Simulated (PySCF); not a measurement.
# C8H10Se: NMR shifts in solvents, part 2 of 2

PySCF 2.14.0. Atoms count from 0. The steps go on from the part before.

## Step 5: Nuclear shieldings: PBE0/pcSseg-1 in chloroform

The job: settings as JSON, then the geometry in Å.

```
{"job": {"kind": "nmr", "xc": "PBE0", "basis": "pcSseg-1", "solvent": "chloroform", "pop": false}, "charge": 0, "multiplicity": 1}
C      3.847251    -0.585622    -0.531394
Se     3.061055     1.013446     0.220737
C      1.214992     0.566491     0.104730
C      0.734931    -0.693756    -0.260630
C     -0.637840    -0.931117    -0.313430
C     -1.569301     0.062770    -0.000580
C     -3.044608    -0.212876    -0.026695
C     -1.072868     1.320942     0.363431
C      0.292957     1.574177     0.414786
H      3.456994    -0.774653    -1.540601
H      4.925881    -0.388975    -0.594139
H      3.679854    -1.457524     0.115428
H      1.421922    -1.504201    -0.509135
H     -0.991062    -1.923801    -0.607212
H     -3.620133     0.693180    -0.266378
H     -3.298080    -0.983996    -0.768728
H     -3.398573    -0.574014     0.953796
H     -1.772439     2.125929     0.606033
H      0.645962     2.571422     0.691633
```

Method: GIAO PBE0/pcSseg-1 NMR shielding, non-relativistic, IEF-PCM chloroform.

Standard output:

```text
coarse grid: 73496 points
cycle   1  E = -2711.4263417152  dE =  2.141e-01  |g| = 7.497e-01  |ddm| = 4.413e+00
cycle   2  E = -2711.4269650312  dE = -6.233e-04  |g| = 5.552e-01  |ddm| = 8.746e-01
cycle   3  E = -2711.4698243940  dE = -4.286e-02  |g| = 1.329e-01  |ddm| = 5.489e-01
cycle   4  E = -2711.4734913475  dE = -3.667e-03  |g| = 4.314e-02  |ddm| = 1.868e-01
cycle   5  E = -2711.4739756391  dE = -4.843e-04  |g| = 1.190e-02  |ddm| = 5.033e-02
cycle   6  E = -2711.4740135483  dE = -3.791e-05  |g| = 2.826e-03  |ddm| = 1.507e-02
cycle   7  E = -2711.4740154017  dE = -1.853e-06  |g| = 7.829e-04  |ddm| = 2.837e-03
final grid: 156464 points
cycle   8  E = -2711.4740243962  dE =  5.738e-08  |g| = 9.600e-04  |ddm| = 2.639e-03
cycle   9  E = -2711.4740241487  dE =  2.475e-07  |g| = 1.349e-03  |ddm| = 2.171e-03
cycle  10  E = -2711.4740246308  dE = -4.821e-07  |g| = 1.922e-04  |ddm| = 1.359e-03
cycle  11  E = -2711.4740246405  dE = -9.728e-09  |g| = 2.399e-05  |ddm| = 1.816e-04
cycle  12  E = -2711.4740246406  dE = -9.004e-11  |g| = 7.000e-06  |ddm| = 2.599e-05
converged SCF energy = -2711.4740246406

GIAO shielding tensors (ppm)
atom      isotropic    diamagn.    paramagn.     s11        s22        s33       span
  0 C      172.092     247.204     -75.112    161.240    170.568    184.468     23.227
  1 Se    1607.033    2996.470   -1389.437   1222.839   1434.674   2163.586    940.747
  2 C       40.400     260.422    -220.022    -45.177     13.991    152.385    197.562
  3 C       55.141     253.215    -198.074    -53.743     45.003    174.163    227.906
  4 C       48.665     252.916    -204.251    -57.552     43.043    160.503    218.056
  5 C       44.751     262.129    -217.378    -56.243     14.581    175.916    232.158
  6 C      162.390     242.957     -80.567    142.466    155.990    188.715     46.250
  7 C       49.548     252.113    -202.566    -55.227     43.235    160.635    215.862
  8 C       51.442     251.917    -200.476    -55.616     47.980    161.961    217.577
  9 H       29.021      29.359      -0.338     23.862     26.002     37.198     13.336
 10 H       29.248      25.834       3.414     23.029     26.214     38.501     15.472
 11 H       28.791      29.151      -0.360     23.510     25.578     37.285     13.775
 12 H       24.151      34.522     -10.371     18.613     22.636     31.204     12.591
 13 H       23.832      32.993      -9.160     19.849     23.436     28.212      8.363
 14 H       28.993      27.341       1.652     23.997     28.269     34.713     10.716
 15 H       28.993      27.665       1.327     23.976     28.349     34.652     10.676
 16 H       28.624      26.644       1.979     25.287     25.608     34.976      9.688
 17 H       23.923      32.049      -8.126     20.009     23.850     27.910      7.901
 18 H       23.895      31.594      -7.699     18.795     22.840     30.050     11.255
```

It took 42 s on 1 thread, shared host.

Key values: δ C2 144.8, C5 140.4, C4 136.1, C3 131.9, H13 7.37, H12 7.22 ppm (means over like atoms).

## Step 6: Nuclear shieldings: WP04/pcSseg-1 in chloroform

Settings changed since step 5:

```diff
@@ -1,2 +1,2 @@
-{"job": {"kind": "nmr", "xc": "PBE0", "basis": "pcSseg-1", "solvent": "chloroform", "pop": false}, "charge": 0, "multiplicity": 1}
+{"job": {"kind": "nmr", "xc": "WP04", "basis": "pcSseg-1", "solvent": "chloroform", "pop": false}, "charge": 0, "multiplicity": 1}
 C      3.847251    -0.585622    -0.531394
```

Level: GIAO WP04/pcSseg-1 NMR shielding, non-relativistic, IEF-PCM chloroform.

Standard output:

```text
coarse grid: 73496 points
cycle   1  E = -2732.1149132743  dE =  4.668e-02  |g| = 7.221e-01  |ddm| = 4.512e+00
cycle   2  E = -2732.0755454026  dE =  3.937e-02  |g| = 7.468e-01  |ddm| = 1.495e+00
cycle   3  E = -2732.2265659522  dE = -1.510e-01  |g| = 1.290e-01  |ddm| = 8.654e-01
cycle   4  E = -2732.2299101982  dE = -3.344e-03  |g| = 7.325e-02  |ddm| = 2.218e-01
cycle   5  E = -2732.2308764060  dE = -9.662e-04  |g| = 1.598e-02  |ddm| = 7.201e-02
cycle   6  E = -2732.2309345066  dE = -5.810e-05  |g| = 6.882e-03  |ddm| = 2.090e-02
cycle   7  E = -2732.2309463159  dE = -1.181e-05  |g| = 1.448e-03  |ddm| = 7.321e-03
cycle   8  E = -2732.2309468084  dE = -4.925e-07  |g| = 5.954e-04  |ddm| = 1.906e-03
final grid: 156464 points
cycle   9  E = -2732.2309176501  dE =  1.692e-07  |g| = 1.072e-03  |ddm| = 3.676e-03
cycle  10  E = -2732.2309167213  dE =  9.288e-07  |g| = 2.110e-03  |ddm| = 2.929e-03
cycle  11  E = -2732.2309179623  dE = -1.241e-06  |g| = 1.549e-04  |ddm| = 1.986e-03
cycle  12  E = -2732.2309179682  dE = -5.895e-09  |g| = 2.860e-05  |ddm| = 1.490e-04
cycle  13  E = -2732.2309179684  dE = -1.883e-10  |g| = 8.370e-06  |ddm| = 2.831e-05
converged SCF energy = -2732.2309179684

GIAO shielding tensors (ppm)
atom      isotropic    diamagn.    paramagn.     s11        s22        s33       span
  0 C      156.152     247.575     -91.424    143.661    153.761    171.033     27.372
  1 Se    1398.766    3003.612   -1604.846    982.555   1260.350   1953.392    970.837
  2 C       24.351     261.216    -236.864    -56.670     -6.964    136.688    193.358
  3 C       42.583     255.667    -213.085    -67.300     35.251    159.797    227.097
  4 C       37.186     255.256    -218.069    -69.620     32.364    148.816    218.436
  5 C       32.326     262.083    -229.757    -67.300      3.115    161.163    228.462
  6 C      149.528     244.918     -95.390    131.604    143.001    173.978     42.374
  7 C       38.151     253.771    -215.619    -67.118     32.427    149.144    216.262
  8 C       39.865     253.618    -213.753    -68.548     38.062    150.082    218.630
  9 H       29.287      30.668      -1.382     24.707     26.438     36.715     12.008
 10 H       29.668      24.803       4.865     24.041     26.742     38.222     14.181
 11 H       29.086      30.288      -1.202     24.392     26.070     36.796     12.404
 12 H       24.757      36.465     -11.707     19.459     23.053     31.760     12.301
 13 H       24.515      34.272      -9.758     20.682     23.935     28.926      8.244
 14 H       29.365      27.529       1.836     24.696     28.789     34.610      9.914
 15 H       29.365      28.321       1.045     24.679     28.865     34.552      9.872
 16 H       29.056      27.304       1.753     26.077     26.178     34.915      8.838
 17 H       24.590      32.743      -8.152     20.820     24.319     28.632      7.813
 18 H       24.564      32.302      -7.738     19.738     23.266     30.688     10.950
```

It took 44 s on 1 thread, shared host.

In short: δ C2 148.8, C5 140.8, C4 135.4, C3 131.9, H13 7.00, H12 6.89 ppm (means over like atoms).

## Step 7: Nuclear shieldings: wB97X-D/pcSseg-1 in chloroform

Settings changed since step 6:

```diff
@@ -1,2 +1,2 @@
-{"job": {"kind": "nmr", "xc": "WP04", "basis": "pcSseg-1", "solvent": "chloroform", "pop": false}, "charge": 0, "multiplicity": 1}
+{"job": {"kind": "nmr", "xc": "wB97X-D", "basis": "pcSseg-1", "solvent": "chloroform", "pop": false}, "charge": 0, "multiplicity": 1}
 C      3.847251    -0.585622    -0.531394
```

Method: GIAO wB97X-D/pcSseg-1 NMR shielding, non-relativistic, IEF-PCM chloroform.

Standard output:

```text
coarse grid: 73496 points
cycle   1  E = -2712.0555279558  dE =  5.513e-01  |g| = 6.892e-01  |ddm| = 4.337e+00
cycle   2  E = -2712.0799559419  dE = -2.443e-02  |g| = 3.654e-01  |ddm| = 6.561e-01
cycle   3  E = -2712.0903403160  dE = -1.038e-02  |g| = 8.442e-02  |ddm| = 2.527e-01
cycle   4  E = -2712.0913543950  dE = -1.014e-03  |g| = 2.146e-02  |ddm| = 1.004e-01
cycle   5  E = -2712.0914698509  dE = -1.155e-04  |g| = 8.025e-03  |ddm| = 3.032e-02
cycle   6  E = -2712.0914873409  dE = -1.749e-05  |g| = 1.614e-03  |ddm| = 1.333e-02
cycle   7  E = -2712.0914882000  dE = -8.590e-07  |g| = 4.797e-04  |ddm| = 3.094e-03
final grid: 156464 points
cycle   8  E = -2712.0909443660  dE = -2.703e-06  |g| = 7.765e-04  |ddm| = 4.462e-03
cycle   9  E = -2712.0909444631  dE = -9.712e-08  |g| = 5.709e-04  |ddm| = 1.179e-03
cycle  10  E = -2712.0909445282  dE = -6.509e-08  |g| = 8.924e-05  |ddm| = 5.049e-04
cycle  11  E = -2712.0909445312  dE = -3.057e-09  |g| = 3.847e-05  |ddm| = 1.718e-04
cycle  12  E = -2712.0909445317  dE = -4.666e-10  |g| = 1.253e-05  |ddm| = 6.122e-05
converged SCF energy = -2712.0909445317

GIAO shielding tensors (ppm)
atom      isotropic    diamagn.    paramagn.     s11        s22        s33       span
  0 C      173.010     246.962     -73.952    161.861    173.316    183.853     21.991
  1 Se    1602.268    2996.852   -1394.583   1195.378   1419.958   2191.470    996.092
  2 C       40.287     260.582    -220.295    -50.127     15.848    155.140    205.267
  3 C       53.632     254.118    -200.486    -57.976     44.657    174.214    232.190
  4 C       47.676     253.807    -206.131    -60.772     42.395    161.404    222.176
  5 C       43.006     262.491    -219.485    -60.947     13.615    176.351    237.298
  6 C      162.760     242.420     -79.659    142.844    157.148    188.290     45.446
  7 C       48.372     253.114    -204.743    -58.819     42.434    161.499    220.318
  8 C       50.264     252.889    -202.624    -59.508     47.477    162.824    222.331
  9 H       29.164      29.520      -0.356     24.003     26.220     37.269     13.266
 10 H       29.438      25.841       3.597     23.183     26.365     38.765     15.582
 11 H       28.933      29.302      -0.370     23.659     25.789     37.350     13.692
 12 H       24.206      34.743     -10.537     18.689     22.640     31.290     12.602
 13 H       23.916      33.105      -9.189     19.934     23.496     28.318      8.383
 14 H       29.110      27.358       1.752     24.066     28.419     34.845     10.779
 15 H       29.109      27.692       1.417     24.044     28.500     34.783     10.739
 16 H       28.770      26.710       2.060     25.473     25.766     35.072      9.599
 17 H       23.997      32.090      -8.092     20.095     23.884     28.013      7.918
 18 H       23.992      31.663      -7.671     18.928     22.869     30.179     11.251
```

Wall time 58 s (1 thread, shared host).

This run: δ C2 145.0, C5 142.3, C4 137.3, C3 133.3, H13 7.40, H12 7.26 ppm (means over like atoms).

## Step 8: Run by run: NMR shifts

Shifts (ppm) of some atoms, chosen among heavy atoms and hydrogens apart, means over like atoms, with basis size and wall time:

| run | C2 | C5 | C3 | C0 | H13 | H12 | Se1 | functions | time |
| --- | --- | --- | --- | --- | --- | --- | --- | --- | --- |
| PBE0/pcSseg-1 in acetonitrile | 144.6 | 141.4 | 132.4 | 13.3 | 7.45 | 7.31 | 205 | 227 | 44 s |
| PBE0/pcSseg-1 in benzene | 144.9 | 139.5 | 131.4 | 12.9 | 7.30 | 7.15 | 196 | 227 | 43 s |
| PBE0/pcSseg-1 in chloroform | 144.8 | 140.4 | 131.9 | 13.1 | 7.37 | 7.22 | 200 | 227 | 42 s |
| WP04/pcSseg-1 in chloroform | 148.8 | 140.8 | 131.9 | 17.0 | 7.00 | 6.89 | 188 | 227 | 44 s |
| wB97X-D/pcSseg-1 in chloroform | 145.0 | 142.3 | 133.3 | 12.3 | 7.40 | 7.26 | 198 | 227 | 58 s |

## Step 9: Results

This closing draws on all 2 parts.

| quantity | value |
| --- | --- |
| point group | C1 |
| rotational constants (main isotopes) | 3.61, 0.56, 0.49 GHz |
| 13C shifts against TMS (PBE0/pcSseg-1, acetonitrile, means over atoms taken as alike) | 144.6, 141.4, 136.6, 132.4, 22.9, 13.3 ppm |
| 1H shifts against TMS (PBE0/pcSseg-1, acetonitrile, means over atoms taken as alike) | 7.45, 7.31, 2.40, 2.29 ppm |
| 77Se shifts against Me2Se (PBE0/pcSseg-1, acetonitrile) | 205 ppm |
| range of the shift of Se1 (PBE0/pcSseg-1 runs) | 196 to 205 ppm |

What this shows: Over 4 steps the energy fell by 0.058 eV; of the close pairs, C0–Se1 changed most, 1.953 to 1.934 Å. At PBE0/pcSseg-1: The largest span, 937 ppm, is at Se1, where the paramagnetic term is -1380 ppm. NICS(1)zz of -26 ppm above the planar ring from C2 marks a diatropic (aromatic) ring current. At one level, PBE0/pcSseg-1: Across the 3 runs the shift of Se1 moves most, between 196 (PBE0/pcSseg-1 in benzene) and 205 ppm (PBE0/pcSseg-1 in acetonitrile). Spin-orbit coupling is left out, which matters for shieldings and couplings at and beside the heavy atoms.
